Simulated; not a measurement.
# GaCo3N: magnetic states, part 3 of 3

This session on GaCo3N sets out to find which magnetic order is lowest.

DFT PBE, scalar-relativistic, plane waves, PAW for the base; runs at other levels say so in their headings and inputs. The steps go on from the part before. Steps at another level of theory say so in their titles or inputs.

### Step 4. Relaxing from the start: antiferromagnetic, doubled cell, propagation vector (1/2, 1/2, 1/2)

File input.yaml:

```yaml
crystal:
  lattice:
    - [3.7491484714, 0.0, 3.7491484714]
    - [0.0, 3.7491484714, 3.7491484714]
    - [0.0, 0.0, 7.4982969427]
  atoms:
    - { symbol: Ga, position: [1.0, 0.0, 0.0] }
    - { symbol: "N", position: [0.5, 0.5, 0.75] }
    - { symbol: Co, position: [0.5, 0.5, 0.5], spin: 2.0 }
    - { symbol: Co, position: [0.5, 1.0, 0.0], spin: 2.0 }
    - { symbol: Co, position: [0.0, 0.5, 0.0], spin: 2.0 }
    - { symbol: Ga, position: [1.0, 0.0, 0.5] }
    - { symbol: "N", position: [0.5, 0.5, 0.25] }
    - { symbol: Co, position: [0.5, 0.5, 0.0], spin: -2.0 }
    - { symbol: Co, position: [0.5, 1.0, 0.5], spin: -2.0 }
    - { symbol: Co, position: [0.0, 0.5, 0.5], spin: -2.0 }
basis:
  ecutwfc: 420
kpoints:
  mp_grid: { grid: [10, 10, 5] }
hamiltonian:
  xc: pbe
scf:
  occupations: { method: gaussian, width: 0.1 }
  lower_state_search: "off"
output:
  forces: true
  stress: true
  eigenvalues: true
  populations: true
magnetization:
  spin_polarized: true
relax:
  adjacent_minimum: "off"
  f_tol: 0.01
  max_steps: 60
  cell: { stress_tol: 0.05 }
```

Command:

```
$ dft run input.yaml --threads 1 --pin off --max-ram 2560MiB --backend cpu --events-out ev --progress --plain --runs-dir out
```

The log of the run:

```text
Warning: RAYON_NUM_THREADS=1 ignored (pool sized by the plan → 1); use --threads N
Engine: dft, x86_64-unknown-linux-gnu
Pseudopotentials: kind: paw
Pseudopotential: Ga, paw, valence charge 13, recommended cutoff 420 eV (normal), Ga.paw
Pseudopotential: N, paw, valence charge 5, recommended cutoff 420 eV (normal), N.paw
Pseudopotential: Co, paw, valence charge 17, recommended cutoff 420 eV (normal), Co.paw
Functional definition: PBE
  parameter kappa = 0.804
  parameter beta = 0.06672455060314922
  exchange = pbe_x(kappa = kappa, mu = beta*pi^2/3)
  correlation = pbe_c(beta = beta)
Crystal: 10 atoms, lattice volume = 105.397 Å³
Basis set: ecut = 420 eV, 2085 PW (Γ), exchange–correlation on 72×72×108 points (8 copies of the dense FFT grid, shifted against one another)
Bands: 90, of which v1, the nominal top of the filled ones, is band 69 counted from 1 (68 counted from 0)
Symmetry: 12 space group operations
Space group: R-3m (ITA 166), of the structure as read, at distance tolerance 4.7e-5 Å
Magnetic group: BNS 166.102 (UNI 1332), of the structure as read, at distance tolerance 4.7e-5 Å
k-points: 58 of 500
Non-local potential: Ga, projectors of the file, l = 0: 2, l = 1: 2, l = 2: 3, l = 3: 1
Non-local potential: N, projectors of the file, l = 0: 2, l = 1: 2, l = 2: 1
Non-local potential: Co, projectors of the file, l = 0: 3, l = 1: 2, l = 2: 3, l = 3: 1
PAW form: soft (Blöchl's): semilocal exchange-correlation on the pseudo side does not see the compensation charge
PAW one-centre angular grid: Ga, 590 points (default); XC on 64 Gauss nodes
PAW one-centre angular grid: N, 110 points (default); XC on 64 Gauss nodes
PAW one-centre angular grid: Co, 590 points (default); XC on 64 Gauss nodes
Initial density: superposition of atomic densities (chi_scale 0.1, normalization cell, long waves kept (reshape's long-wave potential 0.02 eV rms))
Starting moments: Σ|m| = 12 μB on 6 of 10 sites
Starting magnetic order: antiferromagnet; a translation exchanges its spin sublattices: spin-degenerate at every k-point
Initial wavefunctions: pseudopotential atomic-orbital guess
Functional: x = pbe(κ = 0.804, μ = 0.2195149727645171), c = pbe(β = 0.06672455060314922)
SCF iter   1: F=—  HF=-39094.325553 eV  |F-HF|=—  |Δ(HF+E_count)|=         —  Δρ=1.23e-1 (↑1.23e-1 ↓1.23e-1)  dr2=2.12e1  dr2_m=7.57e0  M=0.000 μB ∫|m|=6.134 μB  β_m=0.30  ethr=3.10e-3  ⟨swp⟩=5.0  Hψ=16035  notcnv=0  defer=285
preconditioner: auto → Kerker (q_TF=auto, 2.854 Å⁻¹)  [metal: Δε(μ)=0.007 eV  Ē_g=11.581 eV  σ=0.100 eV  W_gap=0.04  n_scr=50 (ndim 8)  ℏωp=34.3 eV  f_vac=0.000  D(μ)=8.87/eV (n_scr^D=112)]
spin=Collinear: Kerker preconditioning applied to the charge; magnetization (m = ρ↑ − ρ↓) channel mixes plain (no charge-response kernel on spin).
SCF iter   2: F=—  HF=-39091.750591 eV  |F-HF|=—  |Δ(HF+E_count)|=    2.57e0  Δρ=6.46e-2 (↑6.46e-2 ↓6.46e-2)  dr2=1.32e0  dr2_m=3.38e0  M=0.000 μB ∫|m|=6.375 μB  β_m=0.30  ethr=3.10e-3  ⟨swp⟩=4.0  Hψ=10942  notcnv=0  defer=664
SCF iter   3: F=—  HF=-39091.738078 eV  |F-HF|=—  |Δ(HF+E_count)|=   1.25e-2  Δρ=5.13e-2 (↑5.13e-2 ↓5.13e-2)  dr2=7.58e-1  dr2_m=2.26e0  M=0.000 μB ∫|m|=6.047 μB  β_m=0.30  ethr=9.55e-4  ⟨swp⟩=2.1  Hψ=6564  notcnv=0  defer=641
SCF iter   4: F=—  HF=-39091.693569 eV  |F-HF|=—  |Δ(HF+E_count)|=   4.45e-2  Δρ=3.74e-2 (↑3.74e-2 ↓3.74e-2)  dr2=1.08e-1  dr2_m=1.28e0  M=0.000 μB ∫|m|=5.934 μB  β_m=0.30  ethr=5.50e-4  ⟨swp⟩=2.1  Hψ=7083  notcnv=0  defer=641
SCF iter   5: F=—  HF=-39091.810536 eV  |F-HF|=—  |Δ(HF+E_count)|=   1.17e-1  Δρ=3.22e-2 (↑3.22e-2 ↓3.22e-2)  dr2=2.54e-2  dr2_m=9.95e-1  M=0.000 μB ∫|m|=5.611 μB  β_m=0.30  ethr=7.85e-5  ⟨swp⟩=2.0  Hψ=10449  notcnv=0  defer=633
SCF iter   6: F=—  HF=-39091.883862 eV  |F-HF|=—  |Δ(HF+E_count)|=   7.33e-2  Δρ=2.69e-2 (↑2.69e-2 ↓2.69e-2)  dr2=4.64e-3  dr2_m=6.96e-1  M=0.000 μB ∫|m|=5.403 μB  β_m=0.30  ethr=1.84e-5  ⟨swp⟩=2.0  Hψ=6687  notcnv=0  defer=633
SCF iter   7: F=—  HF=-39091.934415 eV  |F-HF|=—  |Δ(HF+E_count)|=   5.06e-2  Δρ=2.33e-2 (↑2.33e-2 ↓2.33e-2)  dr2=2.73e-3  dr2_m=5.24e-1  M=0.000 μB ∫|m|=5.188 μB  β_m=0.30  ethr=3.36e-6  ⟨swp⟩=2.0  Hψ=8473  notcnv=0  defer=633
Mixer restart at iter 7: flushing history
spin-set hold released at iteration 7 (site moments contracting): the magnetisation degrees of freedom join the quasi-Newton model from the next iteration; the mixer history was flushed
SCF iter   8: F=—  HF=-39091.972994 eV  |F-HF|=—  |Δ(HF+E_count)|=   3.86e-2  Δρ=2.01e-2 (↑2.01e-2 ↓2.01e-2)  dr2=1.90e-3  dr2_m=3.91e-1  M=0.000 μB ∫|m|=5.005 μB  β_m=0.35  ethr=1.98e-6  ⟨swp⟩=2.0  Hψ=6498  notcnv=0  defer=633
SCF iter   9: F=—  HF=-39092.054122 eV  |F-HF|=—  |Δ(HF+E_count)|=   8.11e-2  Δρ=9.97e-3 (↑9.97e-3 ↓9.97e-3)  dr2=2.05e-3  dr2_m=9.55e-2  M=0.000 μB ∫|m|=4.365 μB  β_m=0.68  ethr=1.38e-6  ⟨swp⟩=2.6  Hψ=9242  notcnv=0  defer=633
SCF iter  10: F=—  HF=-39092.080285 eV  |F-HF|=—  |Δ(HF+E_count)|=   2.62e-2  Δρ=2.43e-3 (↑2.43e-3 ↓2.43e-3)  dr2=1.11e-2  dr2_m=1.01e-3  M=0.000 μB ∫|m|=3.705 μB  β_m=0.62  ethr=1.38e-6  ⟨swp⟩=2.0  Hψ=10589  notcnv=0  defer=622
SCF iter  11: F=—  HF=-39092.079220 eV  |F-HF|=—  |Δ(HF+E_count)|=   1.06e-3  Δρ=1.06e-3 (↑1.06e-3 ↓1.06e-3)  dr2=2.31e-4  dr2_m=1.01e-3  M=0.000 μB ∫|m|=3.672 μB  β_m=0.81  ethr=1.38e-6  ⟨swp⟩=2.0  Hψ=8673  notcnv=0  defer=622
SCF iter  12: F=—  HF=-39092.080584 eV  |F-HF|=—  |Δ(HF+E_count)|=   1.36e-3  Δρ=2.66e-4 (↑2.66e-4 ↓2.66e-4)  dr2=7.96e-5  dr2_m=3.76e-5  M=0.000 μB ∫|m|=3.552 μB  β_m=0.90  ethr=1.67e-7  ⟨swp⟩=2.3  Hψ=8700  notcnv=0  defer=622
SCF iter  13: F=—  HF=-39092.080715 eV  |F-HF|=—  |Δ(HF+E_count)|=   1.31e-4  Δρ=2.34e-4 (↑2.34e-4 ↓2.34e-4)  dr2=1.13e-4  dr2_m=1.22e-5  M=0.000 μB ∫|m|=3.538 μB  β_m=0.83  ethr=5.77e-8  ⟨swp⟩=2.0  Hψ=8646  notcnv=0  defer=622
SCF iter  14: F=—  HF=-39092.080708 eV  |F-HF|=—  |Δ(HF+E_count)|=   6.67e-6  Δρ=2.22e-4 (↑2.22e-4 ↓2.22e-4)  dr2=1.11e-4  dr2_m=7.02e-6  M=0.000 μB ∫|m|=3.534 μB  β_m=0.91  ethr=5.77e-8  ⟨swp⟩=2.0  Hψ=5433  notcnv=0  defer=622
SCF iter  15: F=—  HF=-39092.080697 eV  |F-HF|=—  |Δ(HF+E_count)|=   1.11e-5  Δρ=3.09e-5 (↑3.09e-5 ↓3.09e-5)  dr2=1.25e-6  dr2_m=4.31e-7  M=0.000 μB ∫|m|=3.527 μB  β_m=0.86  ethr=5.77e-8  ⟨swp⟩=2.0  Hψ=6011  notcnv=0  defer=622
SCF iter  16: F=—  HF=-39092.080734 eV  |F-HF|=—  |Δ(HF+E_count)|=   3.69e-5  Δρ=1.61e-5 (↑1.61e-5 ↓1.61e-5)  dr2=5.78e-7  dr2_m=3.23e-8  M=0.000 μB ∫|m|=3.525 μB  β_m=0.93  ethr=9.02e-10  ⟨swp⟩=2.0  Hψ=8621  notcnv=0  defer=622
SCF iter  17: F=-39092.080734 eV  HF=-39092.080734 eV  |F-HF|=9.09e-8  |Δ(HF+E_count)|=   1.15e-8  Δρ=5.87e-6 (↑5.87e-6 ↓5.87e-6)  dr2=6.36e-8  dr2_m=3.47e-9  M=0.000 μB ∫|m|=3.525 μB  ethr=7.25e-11  ⟨swp⟩=9.0  Hψ=22988  notcnv=0
SCF 1 converged in 17 iterations: F = -39092.080734 eV  dr2 = 6.36e-8
relax step   1: F+E_penalty+E_count = -39092.08073410 eV  Δ(F+E_penalty+E_count) = +0.000e0 eV  max|allowed force component| = 6.016e-29 eV/Å  Δτ_max = 0.0000 Å  P = -1.737 GPa  Ω = 105.397 Å³  (17 SCF iters, dr2 threshold 1.00e-7 eV, accepted)
[... 15 lines left out ...]
relax step   2: F+E_penalty+E_count = -39092.08671511 eV  Δ(F+E_penalty+E_count) = -5.981e-3 eV  max|allowed force component| = 2.584e-28 eV/Å  Δτ_max = 0.0000 Å  P = -0.818 GPa  Ω = 104.949 Å³  energy of the carried Pulay correction = +9.369e-4 eV  (7 SCF iters, dr2 threshold 1.00e-6 eV, accepted)
[... 13 lines left out ...]
relax step   3: F+E_penalty+E_count = -39092.08928045 eV  Δ(F+E_penalty+E_count) = -2.565e-3 eV  max|allowed force component| = 9.971e-29 eV/Å  Δτ_max = 0.0000 Å  P = +0.043 GPa  Ω = 104.545 Å³  energy of the carried Pulay correction = +1.788e-3 eV  (7 SCF iters, dr2 threshold 1.00e-6 eV, accepted)
[... 11 lines left out ...]
relax step   4: F+E_penalty+E_count = -39092.08924469 eV  Δ(F+E_penalty+E_count) = +3.576e-5 eV  max|allowed force component| = 7.994e-29 eV/Å  Δτ_max = 0.0000 Å  P = +0.003 GPa  Ω = 104.563 Å³  energy of the carried Pulay correction = +1.749e-3 eV  (6 SCF iters, dr2 threshold 6.40e-9 eV, accepted)
[... 13 lines left out ...]
relax step   5: F+E_penalty+E_count = -39092.08771802 eV  Δ(F+E_penalty+E_count) = +1.527e-3 eV  max|allowed force component| = 1.396e-28 eV/Å  Δτ_max = 0.0000 Å  P = -0.016 GPa  Ω = 104.563 Å³  stress off target by 3.63e-2 GPa  SCF on the basis re-selected at this cell (its energy is not comparable with the rows above)  (8 SCF iters)
basis re-selected at this cell: Δ(F+E_penalty+E_count) = +1.527e-3 eV, ΔP = -0.020 GPa vs the last step (what re-selecting the basis moved, of the pressure what is left beyond the Pulay correction that the steps carried, after the strain that the cell walked since its last selection, with what the two solves' SCF thresholds leave and, on support functions, any second-order correction that the steps lacked; it is no measure of the basis error at this ecutwfc). The dense FFT grid was sized anew with the basis: this SCF ran on 36×36×50 points, the steps before it on 36×36×54, so part of this shift can come from that change (see relax.cell in the input reference). This SCF's stress stands 3.63e-2 GPa from its target on what of the cell is left free (relax.cell.stress_tol is 5.00e-2 GPa) and its largest allowed force component is 1.40e-28 eV/Å (relax.f_tol is 1.00e-2 eV/Å): within both
SCF converged after 8 iterations
Magnetization: 0.0000 μB (69.0000 up, 69.0000 down)
Absolute magnetization: 3.4806 μB (∫|ρ↑−ρ↓|, with the PAW one-centre terms)
Spin contamination: 1.1504 ħ² per cell (⟨S²⟩ above its minimum at these occupations)
Per-site moments (μB) at R_I (Å): [(-7.904254177491803e-5, 1.0878187698932416), (2.7033710721987934e-16, 0.7712288913965941), (0.5155431355431463, 0.7712288913965949), (0.5155431355431472, 0.7712288913965952), (0.5155431355431475, 0.7712288913965952), (7.904254177492009e-5, 1.0878187698932416), (-3.3148036659981415e-16, 0.7712288913965949), (-0.515543135543146, 0.7712288913965941), (-0.5155431355431472, 0.7712288913965952), (-0.5155431355431476, 0.7712288913965951)]
Free energy (F): -39092.087718 eV
Harris-Foulkes:  -39092.087718 eV  (|F-HF|=7.28e-12)
Internal energy: -39092.042283 eV  (E = F + TS)
E sigma→0 (E₀):  -39092.065000 eV
Entropy (-TS):   -0.045435 eV (-4.544 meV/atom)
Fermi energy:    17.159065 eV
--- Per-component energies (eV) ---
  E_band       = -1459.334123
  E_kinetic    = 3220.789348
  E_local      = -21768.281352  (includes V_loc(G=0)·N_el)
  E_nonlocal   = 3698.945988
  E_hartree    = 9355.575911
  E_xc         = -1210.570816
  E_vxc        = -1498.312656  (∫ρ·V_xc dr)
  E_paw        = -13341.524858  (= ΣΔE_a)
  E_vpaw       = -3823.626667  (= ΣTr[D̂ρ^β])
  E_aug_tail   = -0.000011  (compensation charges beyond the density's cutoff)
  E_ewald      = -19046.976492
  E_smearing   = -0.045435  (= −TS)
  E_closure    = 0.000000  (closes the sum)
  Σ components = -39092.087718   (vs F -39092.087718, Δ=0.00e0)
--- Forces (eV/Å), atoms counted from 1 ---
  atom   1  Ga     0.00000000     0.00000000     0.00000000
  atom   2  N     -0.00000000    -0.00000000    -0.00000000
  atom   3  Co     0.00000000     0.00000000    -0.00000000
  atom   4  Co    -0.00000000    -0.00000000     0.00000000
  atom   5  Co    -0.00000000     0.00000000    -0.00000000
  atom   6  Ga    -0.00000000    -0.00000000    -0.00000000
  atom   7  N      0.00000000     0.00000000     0.00000000
  atom   8  Co     0.00000000     0.00000000    -0.00000000
  atom   9  Co     0.00000000     0.00000000     0.00000000
  atom  10  Co    -0.00000000     0.00000000    -0.00000000
  max |Σ_I F_I| component: 6.23e-28 eV/Å
--- Stress (GPa, compression-positive) ---
       -0.016101      -0.010091      -0.010091
       -0.010091      -0.016101      -0.010091
       -0.010091      -0.010091      -0.016101
  P = ⅓ Tr σ = -0.0161 GPa (-0.161 kbar)
--- Band table (eV; the first three rows and the last of 116) ---
  k-point 0 ↑: bands = ["-78.2070", "-78.1938", "-78.1938", "-77.5531", "-77.5398", "-77.5398", "-42.0741", "-41.9760", "-41.9760", "-41.4096", "-41.3338", "-41.3338", "-41.2923", "-41.2923", "-41.2753", "-41.2572", "-41.2343", "-41.2343", "-40.6850", "-40.6850", "-40.6585", "-40.6370", "-40.6082", "-40.6082", "-0.8930", "0.8020", "2.0804", "2.0819", "2.0819", "2.0906", "2.0906", "2.1211", "2.1229", "2.1229", "2.1768", "2.1768", "7.7583", "8.6008", "8.6008", "8.6346", "10.4168", "11.5167", "11.5205", "11.5205", "13.6201", "13.6201", "13.6630", "14.0142", "14.0142", "14.3773", "14.3773", "14.4313", "14.7835", "14.7835", "14.8676", "15.1403", "15.2552", "15.2552", "15.8513", "15.8513", "16.0162", "16.0162", "16.1227", "16.5038", "16.5166", "16.5166", "16.7880", "16.7880", "17.0906", "17.1379", "17.1379", "17.4875", "18.6339", "18.6965", "18.6965", "18.7052", "18.8533", "19.2160", "19.2160", "19.2512", "23.2481", "23.2481", "25.4731", "25.4731", "25.5198", "25.6184", "27.3621", "28.9687", "29.1377", "29.1377"]
[... 3 lines left out ...]
--- Relaxed structure (4 steps of the walk, 4 accepted, 1 SCFs on fresh bases) ---
  F+E_penalty+E_count = -39092.08771802 eV   max|allowed force component| = 1.396e-28 eV/Å   (the final SCF, on the basis selected at the relaxed cell)
  cell:  # Å, volume = 104.5635 Å³
    - [3.729448235259851, -0.019635166066612846, 3.7294482353094573]
    - [-0.019635166066612843, 3.729448235259851, 3.7294482353094573]
    - [-0.01963516609161222, -0.019635166091612224, 7.478531636610921]
  atoms:
    - { symbol: Ga, position: [1.0000000000000002, -4.336808689942018e-19, 0.0] }
    - { symbol: N, position: [0.5000000000000001, 0.5000000000000001, 0.7500000000000001] }
    - { symbol: Co, position: [0.5000000000000001, 0.5000000000000001, 0.4999999999999999] }
    - { symbol: Co, position: [0.5, 1.0, -1.1102230246251565e-16] }
    - { symbol: Co, position: [-2.168404344971009e-19, 0.5000000000000001, 0.0] }
    - { symbol: Ga, position: [1.0000000000000002, -4.336808689942018e-19, 0.5] }
    - { symbol: N, position: [0.5000000000000001, 0.5000000000000001, 0.25] }
    - { symbol: Co, position: [0.5000000000000001, 0.5000000000000001, -1.1102230246251565e-16] }
    - { symbol: Co, position: [0.5, 1.0, 0.4999999999999999] }
    - { symbol: Co, position: [-2.168404344971009e-19, 0.5000000000000001, 0.5] }
--- Löwdin populations: 10 sites ---
  site symbol       q [e]    m [muB]
     0     Ga     13.7242     0.0021
     1      N      5.7140     0.0000
     2     Co     16.3955     0.5363
     3     Co     16.3955     0.5363
     4     Co     16.3955     0.5363
     5     Ga     13.7242    -0.0021
     6      N      5.7140     0.0000
     7     Co     16.3955    -0.5363
     8     Co     16.3955    -0.5363
     9     Co     16.3955    -0.5363
  spilling = 0.005441 (of n_electrons = 138.000000)
```

Wall time 8.5 min (1 thread of Intel Xeon at 2.50GHz (Skylake/Cascade Lake), shared host); peak memory 0.95 GiB.

Step by step:

| step | energy from step 1 (eV/cell) | largest force component (eV/Å) | pressure (GPa) | volume (Å³) |
| --- | --- | --- | --- | --- |
| 1 | 0.0000 | 0.0000 | -1.74 | 105.40 |
| 2 | -0.0060 | 0.0000 | -0.82 | 104.95 |
| 3 | -0.0085 | 0.0000 | 0.04 | 104.54 |
| 4 | -0.0085 | 0.0000 | 0.00 | 104.56 |
| 5 | -0.0070 | 0.0000 | -0.02 | 104.56 |

Step 1 is the start. Step 5 repeats the geometry before it on a plane-wave basis chosen anew for that cell, so its energy need not be comparable with the rows above.

|  | before | after | change |
| --- | --- | --- | --- |
| a (Å) | 5.302 | 5.274 | -0.5 % |
| b (Å) | 5.302 | 5.274 | -0.5 % |
| c (Å) | 7.498 | 7.479 | -0.3 % |
| α (°) | 45.00 | 45.15 | +0.3 % |
| β (°) | 45.00 | 45.15 | +0.3 % |
| γ (°) | 60.00 | 60.35 | +0.6 % |
| volume (Å³/atom) | 10.54 | 10.46 | -0.8 % |
| shortest distance (Å) | 1.875 | 1.870 | -0.3 % |
| space group (0.01 Å) | Pm-3m | R-3m | changed |

Read-out: -3909.2065 eV/atom at zero smearing, volume 10.46 Å³/atom and no gap on the mesh. Site moments in spheres: Co +0.52 (×3), Co -0.52 (×3) μB; cell moment 0.00 μB.

### Step 5. Which state is lowest after relaxing

Each order was relaxed in cell and atoms. A propagation vector, in units of the reciprocal vectors, doubles the cell. Energies are extrapolated to zero smearing. The moments by site are integrated in spheres around the atoms, sized by the neighbour distance.

| start | ends | energy above the lowest (meV/atom) | site moments (μB) | gap on the mesh (eV) | volume (Å³/atom) | CPU time |
| --- | --- | --- | --- | --- | --- | --- |
| ferromagnetic | ferromagnetic | 0.00 | N +0.10, Co +0.86 (×3) | metal | 10.54 | 80 s |
| antiferromagnetic, doubled cell, propagation vector (1/2, 1/2, 1/2) | antiferromagnetic | 22.8 | Co +0.52 (×3), Co -0.52 (×3) | metal | 10.46 | 7.9 min |
| no spin | non-magnetic (imposed) | 31.5 | none | metal | 10.40 | 61 s |

### Step 6. Start: no spin polarisation, with U = 4 eV

File input.yaml:

```yaml
crystal:
  lattice:
    - [3.7491484714, 0.0, 0.0]
    - [0.0, 3.7491484714, 0.0]
    - [0.0, 0.0, 3.7491484714]
  atoms:
    - { symbol: Ga, position: [0.0, 0.0, 0.0] }
    - { symbol: "N", position: [0.5, 0.5, 0.5] }
    - { symbol: Co, position: [0.5, 0.5, 0.0] }
    - { symbol: Co, position: [0.5, 0.0, 0.5] }
    - { symbol: Co, position: [0.0, 0.5, 0.5] }
basis:
  ecutwfc: 420
kpoints:
  mp_grid: { grid: [10, 10, 10] }
hamiltonian:
  xc: pbe
  hubbard: { sites: [{ species: Co, l: d, u_eff: 4.0 }] }
scf:
  occupations: { method: gaussian, width: 0.05 }
output:
  forces: true
  stress: true
  eigenvalues: true
```

Command:

```
$ dft run input.yaml --threads 1 --pin off --max-ram 2560MiB --backend cpu --events-out ev --progress --plain --runs-dir out
```

The log of the run (excerpt; [...] marks lines left out):

```text
Warning: RAYON_NUM_THREADS=1 ignored (pool sized by the plan → 1); use --threads N
Ga: projections on atomic orbitals take those of the free atom [Ar] 3d10 4s2 4p1, of charge +0.00 (hamiltonian.pseudopotentials.projection_atoms); the dataset's partial waves leave at most 1.1e-6 of an orbital's norm unspanned inside its sphere
[...]
  atom   2  N      0.00000000    -0.00000000     0.00000000
  atom   3  Co     0.00000000    -0.00000000     0.00000000
  atom   4  Co     0.00000000    -0.00000000     0.00000000
  atom   5  Co     0.00000000    -0.00000000     0.00000000
[...]
--- Stress (GPa, compression-positive) ---
       -4.661521       0.000000       0.000000
        0.000000      -4.661521       0.000000
        0.000000       0.000000      -4.661521
  P = ⅓ Tr σ = -4.6615 GPa (-46.615 kbar)
--- Band table (eV; the first three rows and the last of 56) ---
[...]
Occupation matrices written to <dir>
```

It took 36 s on 1 thread of Intel Xeon at 2.50GHz (Skylake/Cascade Lake), shared host; peak memory 0.5 GiB.

Read-out: -3907.3287 eV/atom at zero smearing, pressure -4.66 GPa and no gap on the mesh. The log warns that the count of filled bands differs between k-points.

Stopped at the time limit and not shown: ferromagnetic.

### Step 7. Results

What follows sums up all 3 parts.

| quantity | value |
| --- | --- |
| lowest state after relaxing | ferromagnetic; moments N +0.10, Co +0.86 (×3) μB; metal |
| no spin polarisation with U = 4 eV | pressure -4.7 GPa, no gap on the mesh |

What this shows: Lowest after relaxing: the ferromagnetic state (site moments N +0.10, Co +0.86 (×3) μB); the best antiferromagnetic state lies 22.8 meV/atom higher. Only the few starts in the table were relaxed. The magnetic cell is +1.4 % in volume against the non-magnetic one. Only these starts were tried, so a lower state is not ruled out. 
